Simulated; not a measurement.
# WS: energy against volume, part 3 of 4

Aim, for WS: follow energy and moments against volume.

DFT PBE+U, scalar-relativistic, plane waves, PAW. Earlier steps stand in the parts before.

**5. V/V0 = 1.04, start: large parallel starting moments**

Input file input.yaml:

```yaml
crystal:
  lattice:
    - [3.2830850453, 0.0, 0.0]
    - [0.0, 3.2830850453, 0.0]
    - [0.0, 0.0, 3.2830850453]
  atoms:
    - { symbol: W, position: [0.0, 0.0, 0.0], spin: 2.5 }
    - { symbol: S, position: [0.5, 0.5, 0.5] }
basis:
  ecutwfc: 420
kpoints:
  mp_grid: { grid: [12, 12, 12] }
hamiltonian:
  xc: pbe
  hubbard: { sites: [{ species: W, l: d, u_eff: 6.2 }] }
scf:
  occupations: { method: gaussian, width: 0.02 }
output:
  forces: true
  stress: true
  eigenvalues: true
  populations: true
magnetization:
  spin_polarized: true
```

Command:

```
dft run input.yaml --threads 1 --pin off --max-ram 2560MiB --backend cpu --events-out ev --progress --plain --runs-dir out
```

Standard output:

```text
Warning: RAYON_NUM_THREADS=1 ignored (pool sized by the plan → 1); use --threads N
W: projections on atomic orbitals take those of the free atom [Kr 4d10 4f14] 5s2 5p6 5d4 6s2, of charge +0.00 (hamiltonian.pseudopotentials.projection_atoms); the dataset's partial waves leave at most 6.5e-5 of an orbital's norm unspanned inside its sphere
S: projections on atomic orbitals take those of the free atom [Ne] 3s2 3p4, of charge +0.00 (hamiltonian.pseudopotentials.projection_atoms); the dataset's partial waves leave at most 1.6e-7 of an orbital's norm unspanned inside its sphere
Engine: dft, x86_64-unknown-linux-gnu
Pseudopotentials: kind: paw
Pseudopotential: W, paw, valence charge 14, recommended cutoff 420 eV (normal), W.paw
Pseudopotential: S, paw, valence charge 6, recommended cutoff 420 eV (normal), S.paw
Functional definition: PBE
  parameter kappa = 0.804
  parameter beta = 0.06672455060314922
  exchange = pbe_x(kappa = kappa, mu = beta*pi^2/3)
  correlation = pbe_c(beta = beta)
Crystal: 2 atoms, lattice volume = 35.387 Å³
Basis set: ecut = 420 eV, 739 PW (Γ), exchange–correlation on 48×48×48 points (8 copies of the dense FFT grid, shifted against one another)
Bands: 16, of which v1, the nominal top of the filled ones, is band 10 counted from 1 (9 counted from 0)
Symmetry: 48 space group operations
Space group: Pm-3m (ITA 221), of the structure as read, at distance tolerance 3.3e-5 Å
Magnetic group: BNS 221.92 (UNI 1594), of the structure as read, at distance tolerance 3.3e-5 Å
k-points: 84 of 1728
Non-local potential: W, projectors of the file, l = 0: 3, l = 1: 2, l = 2: 2, l = 3: 1
Non-local potential: S, projectors of the file, l = 0: 2, l = 1: 2, l = 2: 2
PAW form: soft (Blöchl's): semilocal exchange-correlation on the pseudo side does not see the compensation charge
PAW one-centre angular grid: W, 590 points (default); XC on 64 Gauss nodes
PAW one-centre angular grid: S, 110 points (default); XC on 64 Gauss nodes
Initial density: superposition of atomic densities (chi_scale 0.1, normalization cell)
Starting moments: Σ|m| = 2.5 μB on 1 of 2 sites
Initial wavefunctions: pseudopotential atomic-orbital guess
Functional: x = pbe(κ = 0.804, μ = 0.2195149727645171), c = pbe(β = 0.06672455060314922)
iter 1 solved again at ethr=2.13e-3 eV; its pass at ethr=3.10e-3 eV (dr2=4.26e-1 eV) is discarded
SCF iter   1: F=—  HF=-11278.553892 eV  |F-HF|=—  |Δ(HF+E_count)|=         —  Δρ=4.49e-2 (↑3.89e-2 ↓4.49e-2)  dr2=4.30e-1  dr2_m=5.19e-1  M=3.038 μB ∫|m|=3.190 μB  β_m=1.00  ethr=2.13e-3  ⟨swp⟩=1.0  Hψ=18658  notcnv=0
preconditioner: auto → none  [metal: Δε(μ)=0.012 eV  Ē_g=9.895 eV  σ=0.020 eV  W_gap=0.33  n_scr=6 (ndim 8)  ℏωp=21.6 eV  f_vac=0.000  D(μ)=1.72/eV (n_scr^D=18)  sad-step TF]
SCF iter   2: F=—  HF=-11279.229131 eV  |F-HF|=—  |Δ(HF+E_count)|=   6.75e-1  Δρ=1.87e-2 (↑1.34e-2 ↓1.87e-2)  dr2=9.42e-2  dr2_m=6.77e-2  M=3.547 μB ∫|m|=3.836 μB  β_m=1.00  ethr=2.13e-3  ⟨swp⟩=2.3  Hψ=5072  notcnv=0
SCF iter   3: F=—  HF=-11279.576290 eV  |F-HF|=—  |Δ(HF+E_count)|=   3.47e-1  Δρ=1.14e-2 (↑1.14e-2 ↓7.98e-3)  dr2=2.66e-2  dr2_m=2.23e-2  M=3.783 μB ∫|m|=4.189 μB  β_m=1.00  ethr=4.71e-4  ⟨swp⟩=2.8  Hψ=5317  notcnv=0  defer=81
SCF iter   4: F=—  HF=-11279.805911 eV  |F-HF|=—  |Δ(HF+E_count)|=   2.30e-1  Δρ=4.62e-3 (↑4.62e-3 ↓2.88e-3)  dr2=6.04e-3  dr2_m=2.97e-3  M=3.872 μB ∫|m|=4.333 μB  β_m=1.00  ethr=1.33e-4  ⟨swp⟩=2.2  Hψ=4848  notcnv=0  defer=90
SCF iter   5: F=—  HF=-11279.935220 eV  |F-HF|=—  |Δ(HF+E_count)|=   1.29e-1  Δρ=2.28e-3 (↑2.28e-3 ↓1.19e-3)  dr2=1.39e-3  dr2_m=6.78e-4  M=3.900 μB ∫|m|=4.401 μB  β_m=0.30  ethr=3.02e-5  ⟨swp⟩=2.7  Hψ=5646  notcnv=0  defer=85
Mixer restart at iter 5: flushing history
spin-set hold released at iteration 5 (site moments contracting): the magnetisation degrees of freedom join the quasi-Newton model from the next iteration; the mixer history was flushed
SCF iter   6: F=—  HF=-11280.005525 eV  |F-HF|=—  |Δ(HF+E_count)|=   7.03e-2  Δρ=2.58e-3 (↑2.58e-3 ↓1.43e-3)  dr2=1.78e-3  dr2_m=1.01e-3  M=3.927 μB ∫|m|=4.438 μB  β_m=0.65  ethr=6.97e-6  ⟨swp⟩=1.8  Hψ=3585  notcnv=0  defer=87
SCF iter   7: F=—  HF=-11280.090443 eV  |F-HF|=—  |Δ(HF+E_count)|=   8.49e-2  Δρ=9.79e-4 (↑8.81e-4 ↓9.79e-4)  dr2=1.11e-3  dr2_m=1.19e-4  M=3.975 μB ∫|m|=4.526 μB  β_m=0.61  ethr=6.97e-6  ⟨swp⟩=2.7  Hψ=5705  notcnv=0  defer=91
SCF iter   8: F=—  HF=-11280.090494 eV  |F-HF|=—  |Δ(HF+E_count)|=   5.07e-5  Δρ=8.67e-4 (↑8.67e-4 ↓2.69e-4)  dr2=3.05e-4  dr2_m=9.89e-5  M=3.974 μB ∫|m|=4.534 μB  β_m=0.57  ethr=5.53e-6  ⟨swp⟩=2.3  Hψ=5488  notcnv=0  defer=105
SCF iter   9: F=—  HF=-11280.090541 eV  |F-HF|=—  |Δ(HF+E_count)|=   4.72e-5  Δρ=3.68e-4 (↑3.68e-4 ↓2.69e-4)  dr2=2.18e-5  dr2_m=3.00e-5  M=3.975 μB ∫|m|=4.537 μB  β_m=0.72  ethr=1.53e-6  ⟨swp⟩=2.1  Hψ=3269  notcnv=0  defer=105
SCF iter  10: F=—  HF=-11280.090606 eV  |F-HF|=—  |Δ(HF+E_count)|=   6.52e-5  Δρ=1.02e-4 (↑1.02e-4 ↓5.78e-5)  dr2=1.83e-6  dr2_m=1.95e-6  M=3.975 μB ∫|m|=4.541 μB  β_m=0.76  ethr=1.09e-7  ⟨swp⟩=2.0  Hψ=3910  notcnv=0  defer=108
iter 11 did not close the SCF: its close was put off for a magnetic moment that had not settled (scf_convergence_deferred on its scf_iter line)
SCF iter  11: F=-11280.090611 eV  HF=-11280.090611 eV  |F-HF|=2.74e-8  |Δ(HF+E_count)|=   5.15e-6  Δρ=9.09e-6 (↑9.09e-6 ↓6.48e-6)  dr2=4.28e-9  dr2_m=1.89e-8  M=3.976 μB ∫|m|=4.542 μB  β_m=0.87  ethr=5.00e-10  ⟨swp⟩=5.1  Hψ=12917  notcnv=0
SCF iter  12: F=-11280.090611 eV  HF=-11280.090611 eV  |F-HF|=4.18e-10  |Δ(HF+E_count)|=   3.94e-8  Δρ=1.25e-6 (↑1.21e-6 ↓1.25e-6)  dr2=3.61e-10  dr2_m=4.35e-10  M=3.976 μB ∫|m|=4.542 μB  ethr=2.14e-11  ⟨swp⟩=1.9  Hψ=8099  notcnv=0
SCF 1 converged in 12 iterations: F = -11280.090611 eV  dr2 = 3.61e-10
SCF converged after 12 iterations
Magnetization: 3.9756 μB (11.9878 up, 8.0122 down)
Absolute magnetization: 4.5415 μB (∫|ρ↑−ρ↓|, with the PAW one-centre terms)
Spin contamination: 0.2349 ħ² per cell (⟨S²⟩ above its minimum at these occupations)
Per-site moments (μB) at R_I (Å): [(3.199872334817789, 1.1728344589560162), (-0.25360081512732974, 1.1728344589560162)]
Free energy (F): -11280.090611 eV
Harris-Foulkes:  -11280.090611 eV  (|F-HF|=4.18e-10)
Internal energy: -11280.090540 eV  (E = F + TS)
E sigma→0 (E₀):  -11280.090576 eV
Entropy (-TS):   -0.000071 eV (-0.036 meV/atom)
Fermi energy:    14.802875 eV
--- Per-component energies (eV) ---
  E_band       = -149.509575
  E_kinetic    = 562.954650
  E_local      = -946.534667  (includes V_loc(G=0)·N_el)
  E_nonlocal   = 34.980158
  E_hartree    = 334.390297
  E_xc         = -364.005154
  E_vxc        = -326.322516  (∫ρ·V_xc dr)
  E_hubbard    = 2.461755  (on-site DFT+U / exact-exchange correction)
  E_vhub       = -9.957939  (the Hubbard potential's part of the band-sum identity)
  E_paw        = -9165.332042  (= ΣΔE_a)
  E_vpaw       = -133.410322  (= ΣTr[D̂ρ^β])
  E_aug_tail   = -0.000054  (compensation charges beyond the density's cutoff)
  E_ewald      = -1739.005483
  E_smearing   = -0.000071  (= −TS)
  E_closure    = -0.000000  (closes the sum)
  Σ components = -11280.090611   (vs F -11280.090611, Δ=0.00e0)
--- Forces (eV/Å), atoms counted from 1 ---
  atom   1  W     -0.00000000     0.00000000     0.00000000
  atom   2  S      0.00000000    -0.00000000     0.00000000
  max |Σ_I F_I| component: 3.22e-30 eV/Å
--- Stress (GPa, compression-positive) ---
       12.186603      -0.000000       0.000000
        0.000000      12.186603      -0.000000
        0.000000       0.000000      12.186603
  P = ⅓ Tr σ = 12.1866 GPa (121.866 kbar)
--- Band table (eV; the first three rows and the last of 168) ---
  k-point 0 ↑: bands = ["-59.5250", "-24.0550", "-24.0550", "-24.0550", "-0.7136", "7.9171", "7.9171", "12.2724", "12.2724", "12.2724", "12.7914", "12.7914", "12.7914", "14.0263", "23.3195", "23.3195"]
  k-point 1 ↑: bands = ["-59.5247", "-24.0675", "-24.0541", "-24.0541", "-0.6353", "7.9086", "7.9600", "11.7103", "11.7103", "11.7171", "12.8126", "13.3947", "13.3947", "14.7237", "22.9792", "23.5049"]
  k-point 2 ↑: bands = ["-59.5245", "-24.1005", "-24.0516", "-24.0516", "-0.4094", "7.7068", "8.0810", "11.0267", "11.0267", "11.1950", "12.8713", "14.2070", "14.2070", "15.8240", "22.1786", "23.9600"]
  k-point 83 ↓: bands = ["-57.9538", "-22.0580", "-22.0580", "-22.0580", "2.0568", "9.1566", "9.1566", "9.1566", "17.9991", "17.9991", "17.9991", "21.6055", "21.6055", "21.6055", "22.3300", "22.3300"]
Occupation matrices written to <dir>
--- Löwdin populations: 2 sites ---
  site symbol       q [e]    m [muB]
     0      W     13.3977     4.2607
     1      S      6.4429    -0.3953
  spilling = 0.007972 (of n_electrons = 20.000000)
```

It took 19 s on 1 thread of AMD EPYC (Zen 3), shared host; peak memory 0.42 GiB.

This run gives -5640.0453 eV/atom at zero smearing, pressure 12.19 GPa and no gap on the mesh. Site moments in spheres: W +3.20, S -0.25 μB; cell moment 3.98 μB. The log warns that the count of filled bands differs between k-points.

**6. V/V0 = 1.1, start: large parallel starting moments**

input.yaml, as its differences from that of step 5:

```diff
@@ -2,5 +2,5 @@
   lattice:
-    - [3.2830850453, 0.0, 0.0]
-    - [0.0, 3.2830850453, 0.0]
-    - [0.0, 0.0, 3.2830850453]
+    - [3.3450446167, 0.0, 0.0]
+    - [0.0, 3.3450446167, 0.0]
+    - [0.0, 0.0, 3.3450446167]
   atoms:
```

Command:

```
dft run input.yaml --threads 1 --pin off --max-ram 2560MiB --backend cpu --events-out ev --progress --plain --runs-dir out
```

Standard output:

```text
Warning: RAYON_NUM_THREADS=1 ignored (pool sized by the plan → 1); use --threads N
W: projections on atomic orbitals take those of the free atom [Kr 4d10 4f14] 5s2 5p6 5d4 6s2, of charge +0.00 (hamiltonian.pseudopotentials.projection_atoms); the dataset's partial waves leave at most 6.5e-5 of an orbital's norm unspanned inside its sphere
S: projections on atomic orbitals take those of the free atom [Ne] 3s2 3p4, of charge +0.00 (hamiltonian.pseudopotentials.projection_atoms); the dataset's partial waves leave at most 1.6e-7 of an orbital's norm unspanned inside its sphere
[... 9 set-up lines as earlier in the session ...]
Crystal: 2 atoms, lattice volume = 37.429 Å³
Basis set: ecut = 420 eV, 739 PW (Γ), exchange–correlation on 48×48×48 points (8 copies of the dense FFT grid, shifted against one another)
Bands: 16, of which v1, the nominal top of the filled ones, is band 10 counted from 1 (9 counted from 0)
[... 2 set-up lines as earlier in the session ...]
Magnetic group: BNS 221.92 (UNI 1594), of the structure as read, at distance tolerance 3.3e-5 Å
k-points: 84 of 1728
[... 6 set-up lines as earlier in the session ...]
Starting moments: Σ|m| = 2.5 μB on 1 of 2 sites
[... 2 set-up lines as earlier in the session ...]
iter 1 solved again at ethr=2.36e-3 eV; its pass at ethr=3.10e-3 eV (dr2=4.72e-1 eV) is discarded
SCF iter   1: F=—  HF=-11278.481054 eV  |F-HF|=—  |Δ(HF+E_count)|=         —  Δρ=4.53e-2 (↑3.67e-2 ↓4.53e-2)  dr2=4.74e-1  dr2_m=5.29e-1  M=3.265 μB ∫|m|=3.415 μB  β_m=1.00  ethr=2.36e-3  ⟨swp⟩=1.0  Hψ=18630  notcnv=0
preconditioner: auto → none  [metal: Δε(μ)=0.001 eV  Ē_g=9.567 eV  σ=0.020 eV  W_gap=0.03  n_scr=6 (ndim 8)  ℏωp=21.0 eV  f_vac=0.000  D(μ)=2.92/eV (n_scr^D=26)  sad-step TF]
SCF iter   2: F=—  HF=-11279.336460 eV  |F-HF|=—  |Δ(HF+E_count)|=   8.55e-1  Δρ=1.81e-2 (↑1.47e-2 ↓1.81e-2)  dr2=9.35e-2  dr2_m=7.38e-2  M=3.770 μB ∫|m|=4.107 μB  β_m=1.00  ethr=2.36e-3  ⟨swp⟩=2.3  Hψ=5109  notcnv=0
SCF iter   3: F=—  HF=-11279.736306 eV  |F-HF|=—  |Δ(HF+E_count)|=   4.00e-1  Δρ=8.60e-3 (↑8.60e-3 ↓6.75e-3)  dr2=2.74e-2  dr2_m=1.13e-2  M=3.899 μB ∫|m|=4.380 μB  β_m=1.00  ethr=4.68e-4  ⟨swp⟩=2.8  Hψ=5722  notcnv=0  defer=89
SCF iter   4: F=—  HF=-11279.951500 eV  |F-HF|=—  |Δ(HF+E_count)|=   2.15e-1  Δρ=3.67e-3 (↑3.67e-3 ↓2.16e-3)  dr2=4.50e-3  dr2_m=1.75e-3  M=3.946 μB ∫|m|=4.497 μB  β_m=1.00  ethr=1.37e-4  ⟨swp⟩=2.1  Hψ=4733  notcnv=0  defer=89
SCF iter   5: F=—  HF=-11280.067962 eV  |F-HF|=—  |Δ(HF+E_count)|=   1.16e-1  Δρ=1.87e-3 (↑1.87e-3 ↓9.53e-4)  dr2=1.22e-3  dr2_m=4.88e-4  M=3.976 μB ∫|m|=4.559 μB  β_m=0.30  ethr=2.25e-5  ⟨swp⟩=2.4  Hψ=5259  notcnv=0  defer=86
Mixer restart at iter 5: flushing history
spin-set hold released at iteration 5 (site moments contracting): the magnetisation degrees of freedom join the quasi-Newton model from the next iteration; the mixer history was flushed
SCF iter   6: F=—  HF=-11280.130139 eV  |F-HF|=—  |Δ(HF+E_count)|=   6.22e-2  Δρ=1.99e-3 (↑1.99e-3 ↓9.93e-4)  dr2=1.33e-3  dr2_m=6.01e-4  M=3.979 μB ∫|m|=4.581 μB  β_m=0.65  ethr=6.09e-6  ⟨swp⟩=1.9  Hψ=3673  notcnv=0  defer=86
SCF iter   7: F=—  HF=-11280.200863 eV  |F-HF|=—  |Δ(HF+E_count)|=   7.07e-2  Δρ=9.40e-4 (↑4.78e-4 ↓9.40e-4)  dr2=7.29e-4  dr2_m=9.09e-5  M=3.990 μB ∫|m|=4.643 μB  β_m=0.62  ethr=6.09e-6  ⟨swp⟩=2.7  Hψ=5524  notcnv=0  defer=86
SCF iter   8: F=—  HF=-11280.200885 eV  |F-HF|=—  |Δ(HF+E_count)|=   2.13e-5  Δρ=7.65e-4 (↑7.65e-4 ↓2.51e-4)  dr2=2.37e-4  dr2_m=8.55e-5  M=3.991 μB ∫|m|=4.652 μB  β_m=0.60  ethr=3.64e-6  ⟨swp⟩=2.7  Hψ=5286  notcnv=0  defer=107
SCF iter   9: F=—  HF=-11280.200938 eV  |F-HF|=—  |Δ(HF+E_count)|=   5.36e-5  Δρ=3.46e-4 (↑3.46e-4 ↓1.83e-4)  dr2=3.50e-5  dr2_m=2.19e-5  M=3.991 μB ∫|m|=4.655 μB  β_m=0.80  ethr=1.18e-6  ⟨swp⟩=1.6  Hψ=2843  notcnv=0  defer=107
SCF iter  10: F=—  HF=-11280.200968 eV  |F-HF|=—  |Δ(HF+E_count)|=   2.96e-5  Δρ=7.48e-5 (↑7.48e-5 ↓3.18e-5)  dr2=1.50e-6  dr2_m=8.65e-7  M=3.992 μB ∫|m|=4.658 μB  β_m=0.73  ethr=1.75e-7  ⟨swp⟩=2.2  Hψ=3900  notcnv=0  defer=109
iter 11 did not close the SCF: its close was put off for a magnetic moment that had not settled (scf_convergence_deferred on its scf_iter line)
SCF iter  11: F=-11280.200969 eV  HF=-11280.200969 eV  |F-HF|=3.04e-8  |Δ(HF+E_count)|=   1.54e-6  Δρ=9.98e-6 (↑9.98e-6 ↓6.25e-6)  dr2=1.08e-8  dr2_m=2.14e-8  M=3.992 μB ∫|m|=4.659 μB  β_m=0.87  ethr=5.00e-10  ⟨swp⟩=4.7  Hψ=11598  notcnv=0
SCF iter  12: F=-11280.200969 eV  HF=-11280.200969 eV  |F-HF|=2.29e-10  |Δ(HF+E_count)|=   5.18e-8  Δρ=7.08e-7 (↑7.08e-7 ↓5.84e-7)  dr2=3.56e-11  dr2_m=1.34e-10  M=3.992 μB ∫|m|=4.660 μB  ethr=5.39e-11  ⟨swp⟩=1.9  Hψ=8284  notcnv=0
SCF 1 converged in 12 iterations: F = -11280.200969 eV  dr2 = 3.56e-11
SCF converged after 12 iterations
Magnetization: 3.9919 μB (11.9960 up, 8.0040 down)
Absolute magnetization: 4.6586 μB (∫|ρ↑−ρ↓|, with the PAW one-centre terms)
Spin contamination: 0.2645 ħ² per cell (⟨S²⟩ above its minimum at these occupations)
Per-site moments (μB) at R_I (Å): [(3.2943979729024058, 1.1949686161275146), (-0.30719994679022855, 1.1949686161275146)]
Free energy (F): -11280.200969 eV
Harris-Foulkes:  -11280.200969 eV  (|F-HF|=2.29e-10)
Internal energy: -11280.200884 eV  (E = F + TS)
E sigma→0 (E₀):  -11280.200927 eV
Entropy (-TS):   -0.000086 eV (-0.043 meV/atom)
Fermi energy:    13.709075 eV
--- Per-component energies (eV) ---
  E_band       = -168.171019
  E_kinetic    = 560.551693
  E_local      = -990.800429  (includes V_loc(G=0)·N_el)
  E_nonlocal   = 34.922424
  E_hartree    = 347.841843
  E_xc         = -362.981050
  E_vxc        = -324.958931  (∫ρ·V_xc dr)
  E_hubbard    = 2.299270  (on-site DFT+U / exact-exchange correction)
  E_vhub       = -10.226778  (the Hubbard potential's part of the band-sum identity)
  E_paw        = -9165.240329  (= ΣΔE_a)
  E_vpaw       = -133.342825  (= ΣTr[D̂ρ^β])
  E_aug_tail   = -0.000062  (compensation charges beyond the density's cutoff)
  E_ewald      = -1706.794243
  E_smearing   = -0.000086  (= −TS)
  E_closure    = 0.000000  (closes the sum)
  Σ components = -11280.200969   (vs F -11280.200969, Δ=0.00e0)
--- Forces (eV/Å), atoms counted from 1 ---
  atom   1  W     -0.00000000     0.00000000     0.00000000
  atom   2  S      0.00000000    -0.00000000     0.00000000
  max |Σ_I F_I| component: 2.89e-30 eV/Å
--- Stress (GPa, compression-positive) ---
        5.467963       0.000000       0.000000
       -0.000000       5.467963       0.000000
        0.000000       0.000000       5.467963
  P = ⅓ Tr σ = 5.4680 GPa (54.680 kbar)
--- Band table (eV; the first three rows and the last of 168) ---
  k-point 0 ↑: bands = ["-60.5515", "-25.0822", "-25.0822", "-25.0822", "-1.3150", "7.1617", "7.1617", "11.3384", "11.3384", "11.3384", "11.6824", "11.6824", "11.6824", "12.6282", "22.1870", "22.1870"]
  k-point 1 ↑: bands = ["-60.5512", "-25.0922", "-25.0815", "-25.0815", "-1.2439", "7.1542", "7.2008", "10.7254", "10.7573", "10.7573", "11.7012", "12.3029", "12.3029", "13.3745", "21.8818", "22.3547"]
  k-point 2 ↑: bands = ["-60.5512", "-25.1186", "-25.0795", "-25.0795", "-1.0392", "6.9611", "7.3107", "10.1066", "10.1066", "10.1924", "11.7531", "13.0755", "13.0755", "14.4582", "21.1549", "22.7269"]
  k-point 83 ↓: bands = ["-58.9697", "-23.0417", "-23.0417", "-23.0417", "1.0612", "8.4682", "8.4682", "8.4682", "16.9893", "16.9893", "16.9893", "20.3736", "20.3736", "20.3736", "21.1660", "21.1660"]
Occupation matrices written to <dir>
--- Löwdin populations: 2 sites ---
  site symbol       q [e]    m [muB]
     0      W     13.3814     4.3369
     1      S      6.4668    -0.4489
  spilling = 0.007589 (of n_electrons = 20.000000)
```

It took 18 s on 1 thread of AMD EPYC (Zen 3), shared host; peak memory 0.42 GiB.

This run gives -5640.1005 eV/atom at zero smearing, pressure 5.47 GPa and no gap on the mesh. Site moments in spheres: W +3.29, S -0.31 μB; cell moment 3.99 μB. The log warns that the count of filled bands differs between k-points.

(Continued in part 4 of 4.)
